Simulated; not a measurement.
# Hf2Te: a trial structure relaxed

Aim: relax Hf2Te from this start, marcasite type (Pnnm, No. 58), and see where it ends.

Computed with an electronic-structure code (DFT PBE, scalar-relativistic, plane waves, PAW, unless a step's input says otherwise).

## 1. The starting structure

Symmetry: Pnnm, No. 58, orthorhombic system. The conventional cell has a = 5.289 Å, b = 6.455 Å, c = 4.030 Å, α = 90.00°, β = 90.00°, γ = 90.00°. Hf (site symmetry m) is surrounded by 1 Hf at 2.64 Å and 3 Te at 2.66 to 2.68 Å. Te (site symmetry 2/m) has 6 Hf at 2.66 to 2.68 Å as nearest neighbours.

Coordinates:

```xyz
6
Lattice="5.2891 0.0000 0.0000 0.0000 6.4553 0.0000 0.0000 0.0000 4.0298" Properties=species:S:1:pos:R:3 pbc="T T T"
Hf    1.0599    2.4446    0.0000
Hf    4.2291    4.0106    0.0000
Hf    3.7045    0.7830    2.0149
Hf    1.5846    5.6722    2.0149
Te    0.0000    0.0000    0.0000
Te    2.6445    3.2276    2.0149
```

## 2. A first look at the start

Contents of input.yaml:

```yaml
crystal:
  lattice:
    - [5.2890580384, 0.0, 0.0]
    - [0.0, 6.455254519, 0.0]
    - [0.0, 0.0, 4.0298038386]
  atoms:
    - { symbol: Hf, position: [0.2004, 0.3787, 0.0] }
    - { symbol: Hf, position: [0.7996, 0.6213, 0.0] }
    - { symbol: Hf, position: [0.7004, 0.1213, 0.5] }
    - { symbol: Hf, position: [0.2996, 0.8787, 0.5] }
    - { symbol: Te, position: [0.0, 0.0, 0.0] }
    - { symbol: Te, position: [0.5, 0.5, 0.5] }
basis:
  ecutwfc: 420
kpoints:
  mp_grid: { grid: [4, 4, 4] }
hamiltonian:
  xc: pbe
scf:
  occupations: { method: gaussian, width: 0.1 }
  lower_state_search: "off"
output:
  forces: true
  stress: true
  eigenvalues: true
```

Launch:

```sh
dft run input.yaml --threads 1 --pin off --max-ram 2560MiB --backend cpu --events-out ev --progress --plain --runs-dir out
```

Output, cut to the lines that bear on the results:

```text
[...]
SCF converged after 8 iterations
Free energy (F): -76841.984627 eV
[...]
E sigma→0 (E₀):  -76841.971652 eV
Entropy (-TS):   -0.025951 eV (-4.325 meV/atom)
Fermi energy:    17.932438 eV
[...]
--- Forces (eV/Å), atoms counted from 1 ---
  atom   1  Hf     1.17620544    -1.70411109     0.00000000
  atom   2  Hf    -1.17620544     1.70411109     0.00000000
  atom   3  Hf     1.17620544     1.70411109     0.00000000
  atom   4  Hf    -1.17620544    -1.70411109     0.00000000
  atom   5  Te     0.00000000    -0.00000000     0.00000000
  atom   6  Te     0.00000000     0.00000000     0.00000000
[...]
--- Stress (GPa, compression-positive) ---
       24.700503      -0.000000       0.000000
       -0.000000      20.054619      -0.000000
        0.000000      -0.000000      10.028143
  P = ⅓ Tr σ = 18.2611 GPa (182.611 kbar)
--- Band table (eV; the first three rows and the last of 27) ---
[...]
```

It took 32 s on 1 thread of an x86-64 CPU, shared host; peak memory 0.57 GiB.

From the probe: pressure 18.3 GPa, largest force 2.07 eV/Å, gap on this mesh none (metal). With stress or forces this large, a rough relaxation on a coarse mesh goes ahead of the careful one.

[end of part 1 of 4]
